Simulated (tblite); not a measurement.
**GFN1-xTB run of C3H7BClO− (SMILES O[BH2-]/C=C/CCl)**

What is the energy change on altering one bond length of C3H7BClO− at GFN1-xTB? Input form: a Python script.

The calculation is run with tblite 0.8.0.

8 further runs of the same task are left out: 8 set aside as unsound or not needed.

## 1. Starting point

The species is C3H7BClO− (13 atoms), meant as a singlet with charge -1. As SMILES, `O[BH2-]/C=C/CCl`. The shape is that of a GFN2-xTB optimisation. This is one conformer, not always the lowest.

Bond lengths: O1–B2 1.503 Å, B2–C3 1.606 Å, C3–C4 1.332 Å, C4–C5 1.475 Å, C5–Cl6 1.844 Å, O1–H7 0.956 Å, B2–H8 1.234 Å, B2–H9 1.238 Å, C3–H10 1.093 Å, C4–H11 1.081 Å, C5–H12 1.091 Å, C5–H13 1.092 Å. Some angles: O1–B2–C3 110.5°, B2–C3–C4 126.8°, C3–C4–C5 124.4°, C4–C5–Cl6 113.0°, O1–B2–H8 111.2°, O1–B2–H9 110.8°, C3–B2–H8 108.3°, C3–B2–H9 107.7°, B2–O1–H7 106.2°, B2–C3–H10 116.4°.

## 2. Energy and gradient at GFN1-xTB

molecule.xyz

```xyz
13

O     -1.224370     0.412450    -2.012830
B     -1.713820     0.089510    -0.629350
C     -0.474300    -0.116400     0.371640
C      0.819700    -0.026840     0.069070
C      1.917920    -0.319910     1.009650
Cl     2.811190     1.193780     1.568760
H     -2.005260     0.550930    -2.546300
H     -2.425000     0.994870    -0.185200
H     -2.376620    -0.956090    -0.629340
H     -0.720410    -0.398140     1.399140
H      1.109540     0.263560    -0.930810
H      1.562020    -0.766090     1.939010
H      2.719390    -0.921630     0.576560
```

calc.py

```python
import json
import numpy as np
from tblite.interface import Calculator
from tblite.interface import symbols_to_numbers

symbols = list(map(str, np.loadtxt("molecule.xyz", skiprows=2, usecols=0, dtype=str, ndmin=1)))
numbers = np.array(symbols_to_numbers(symbols))
positions = np.loadtxt("molecule.xyz", skiprows=2, usecols=(1, 2, 3), ndmin=2) / 0.5291772

tb = Calculator("GFN1-xTB", numbers, positions, charge=-1, uhf=0)
tb.set("verbosity", 0)
tb.set("accuracy", 0.1)
tb.add("spin-polarization", 1.0)
sp = tb.singlepoint()

print(f"total energy: {sp.get('energy'):.8f} Eh")
eps = np.atleast_2d(sp.get("orbital-energies")) * 27.211386
occ = np.atleast_2d(sp.get("orbital-occupations"))
filled = occ.sum(axis=0) if eps.shape[0] == 1 else occ[0]
homo = np.nonzero(filled > 0.5)[0].max()
print(f"HOMO {eps[0, homo]:.4f} eV")
if homo + 1 < eps.shape[1]:
    print(f"LUMO {eps[0, homo + 1]:.4f} eV, gap {eps[0, homo + 1] - eps[0, homo]:.4f} eV")
mu = sp.get("dipole") * 2.541746
print(f"dipole: {np.linalg.norm(mu):.4f} D, components " + " ".join(f"{c:.4f}" for c in mu))
q = sp.get("charges")
g = sp.get("gradient")
print("atom     charge      dE/dx        dE/dy        dE/dz   (Eh/bohr)")
for i, s in enumerate(symbols):
    print(f"{s:<2}{i + 1:<3} {q[i]:9.4f} {g[i, 0]:12.7f} {g[i, 1]:12.7f} {g[i, 2]:12.7f}")
print(f"gradient norm {np.linalg.norm(g):.6f} Eh/bohr")
out = {k: np.asarray(sp.get(k)).tolist() for k in ("energy", "gradient", "charges", "dipole", "orbital-energies", "orbital-occupations")}
out.update(symbols=symbols, positions=(positions * 0.529177210903).tolist())
json.dump(out, open("results.json", "w"))
```

The run is started by

```
python calc.py
```

Output:

```text
total energy: -20.68351406 Eh
HOMO -5.3299 eV
LUMO -2.4104 eV, gap 2.9195 eV
dipole: 3.4117 D, components 1.3540 -2.7546 1.4893
atom     charge      dE/dx        dE/dy        dE/dz   (Eh/bohr)
O 1     -0.6776   -0.0025138   -0.0006394    0.0022675
B 2      0.1708   -0.0022803    0.0017742   -0.0045585
C 3     -0.0675    0.0079525    0.0011769   -0.0033416
C 4     -0.1043   -0.0038034   -0.0001814    0.0039159
C 5      0.0966   -0.0012916   -0.0004085   -0.0018844
Cl6     -0.3068   -0.0020517   -0.0047726   -0.0010738
H 7      0.2683    0.0007696   -0.0009380    0.0035481
H 8     -0.1863    0.0016599   -0.0014388   -0.0015461
H 9     -0.1921    0.0014243    0.0015063   -0.0009437
H 10    -0.0323    0.0015326    0.0002121   -0.0008692
H 11     0.0205   -0.0035366   -0.0010433    0.0036532
H 12     0.0090    0.0001014    0.0026987    0.0006132
H 13     0.0016    0.0020372    0.0020538    0.0002193
gradient norm 0.015899 Eh/bohr
```

Wall time 0.45 s (1 thread of Intel Xeon at 2.50GHz (Skylake/Cascade Lake), shared host).

## 3. The distorted shape at the same level

script.py

```python
import json
import numpy as np
from tblite.interface import Calculator

symbols = ["O", "B", "C", "C", "C", "Cl", "H", "H", "H", "H", "H", "H", "H"]
numbers = np.array([8, 5, 6, 6, 6, 17, 1, 1, 1, 1, 1, 1, 1])
positions = np.array([
    [-1.456238, 0.180134, -1.212940],
    [-1.945688, -0.142806, 0.170540],
    [-0.706168, -0.348716, 1.171530],
    [0.587832, -0.259156, 0.868960],
    [1.686052, -0.552226, 1.809540],
    [2.579322, 0.961464, 2.368650],
    [-2.237128, 0.318614, -1.746410],
    [-2.656868, 0.762554, 0.614690],
    [-2.608488, -1.188406, 0.170550],
    [-0.952278, -0.630456, 2.199030],
    [1.109540, 0.263560, -0.930810],
    [1.330152, -0.998406, 2.738900],
    [2.487522, -1.153946, 1.376450],
]) / 0.5291772

calculator = Calculator("GFN1-xTB", numbers, positions, charge=-1, uhf=0)
calculator.set("accuracy", 0.1)
calculator.add("spin-polarization", 1.0)
res = calculator.singlepoint()

print(f"Total energy: {res.get('energy') * 27.211386:.8f} eV")
eps = np.atleast_2d(res.get("orbital-energies")) * 27.211386
occ = np.atleast_2d(res.get("orbital-occupations"))
filled = occ.sum(axis=0) if eps.shape[0] == 1 else occ[0]
homo = np.nonzero(filled > 0.5)[0].max()
print("  MO   occupation   energy/eV")
for i in range(max(0, homo - 4), min(eps.shape[1], homo + 5)):
    print(f"{i + 1:4d} {filled[i]:10.4f} {eps[0, i]:12.4f}")
mu = res.get("dipole") * 2.541746
print(f"dipole: {np.linalg.norm(mu):.4f} D, components " + " ".join(f"{c:.4f}" for c in mu))
q = res.get("charges")
g = res.get("gradient")
print("atom     charge      dE/dx        dE/dy        dE/dz   (Eh/bohr)")
for i, s in enumerate(symbols):
    print(f"{s:<2}{i + 1:<3} {q[i]:9.4f} {g[i, 0]:12.7f} {g[i, 1]:12.7f} {g[i, 2]:12.7f}")
print(f"gradient norm {np.linalg.norm(g):.6f} Eh/bohr")
out = {k: np.asarray(res.get(k)).tolist() for k in ("energy", "gradient", "charges", "dipole", "orbital-energies", "orbital-occupations")}
out.update(symbols=symbols, positions=(positions * 0.529177210903).tolist())
json.dump(out, open("results.json", "w"))
```

The run is started by

```
python script.py
```

Output:

```text
------------------------------------------------------------
  cycle        total energy    energy error   density error
------------------------------------------------------------
      1     -20.39642711635  -2.0563889E+01   4.1051723E-01
      2     -20.51816493955  -1.2173782E-01   2.6759070E-01
      3     -20.50075378732   1.7411152E-02   1.3499150E-01
      4     -20.55780977242  -5.7055985E-02   2.5593776E-02
      5     -20.55887204124  -1.0622688E-03   4.5442455E-03
      6     -20.55893657891  -6.4537674E-05   1.2138603E-03
      7     -20.55894287891  -6.2999963E-06   2.2100047E-04
      8     -20.55894300673  -1.2782596E-07   8.2111062E-05
      9     -20.55894303069  -2.3962190E-08   1.6922923E-05
     10     -20.55894303127  -5.7881167E-10   6.8385516E-06
     11     -20.55894303141  -1.4150814E-10   1.6442194E-06
------------------------------------------------------------

 total:                                   0.033 sec
Total energy: -559.43733458 eV
  MO   occupation   energy/eV
  14     1.0000      -7.8723
  15     1.0000      -6.9755
  16     1.0000      -6.7686
  17     1.0000      -6.2713
  18     1.0000      -5.4194
  19     0.0000      -3.1702
  20     0.0000      -2.5323
  21     0.0000      -0.8009
  22     0.0000       0.8759
dipole: 3.0331 D, components 1.9864 -1.8856 -1.3033
atom     charge      dE/dx        dE/dy        dE/dz   (Eh/bohr)
O 1     -0.6675    0.0002773    0.0001669   -0.0003062
B 2      0.1790    0.0003689    0.0010243   -0.0007040
C 3     -0.0678   -0.0105985   -0.0038288    0.0144978
C 4     -0.0677   -0.0089620   -0.0112617    0.0422279
C 5      0.0997   -0.0052596   -0.0066981    0.0134790
Cl6     -0.2953   -0.0012023   -0.0033590   -0.0012086
H 7      0.2697    0.0003627   -0.0010361    0.0035671
H 8     -0.1851    0.0012962   -0.0012630   -0.0017117
H 9     -0.1910    0.0010802    0.0014131   -0.0011597
H 10    -0.0117    0.0001215   -0.0004542    0.0002865
H 11    -0.0817    0.0182392    0.0207461   -0.0704931
H 12     0.0149    0.0018469    0.0025752    0.0014780
H 13     0.0045    0.0024295    0.0019751    0.0000470
gradient norm 0.091527 Eh/bohr
```

Wall time 0.39 s (1 thread of Intel Xeon at 2.50GHz (Skylake/Cascade Lake), shared host).

## 4. Outcome

Level: GFN1-xTB.

```
                                                          quantity         value
                                         first shape: total energy  -20.68351 Eh
                                          first shape: HOMO energy      -5.33 eV
                                          first shape: LUMO energy      -2.41 eV
                                        first shape: HOMO–LUMO gap       2.92 eV
                             first shape: largest force on an atom    0.448 eV/Å
                                     distorted shape: total energy  -20.55894 Eh
                                      distorted shape: HOMO energy      -5.42 eV
                                      distorted shape: LUMO energy      -3.17 eV
                                    distorted shape: HOMO–LUMO gap       2.25 eV
                         distorted shape: largest force on an atom    3.893 eV/Å
energy change with the C4–H11 bond stretched from 1.081 to 1.945 Å      3.390 eV
```

With the C4–H11 bond stretched from 1.081 to 1.945 Å the energy rises by 3.39 eV (78 kcal/mol). The first shape isn't relaxed at this level, so the change isn't measured from a minimum. The largest force (first shape) is 0.45 eV/Å: the shape isn't a stationary point for this species at this level.
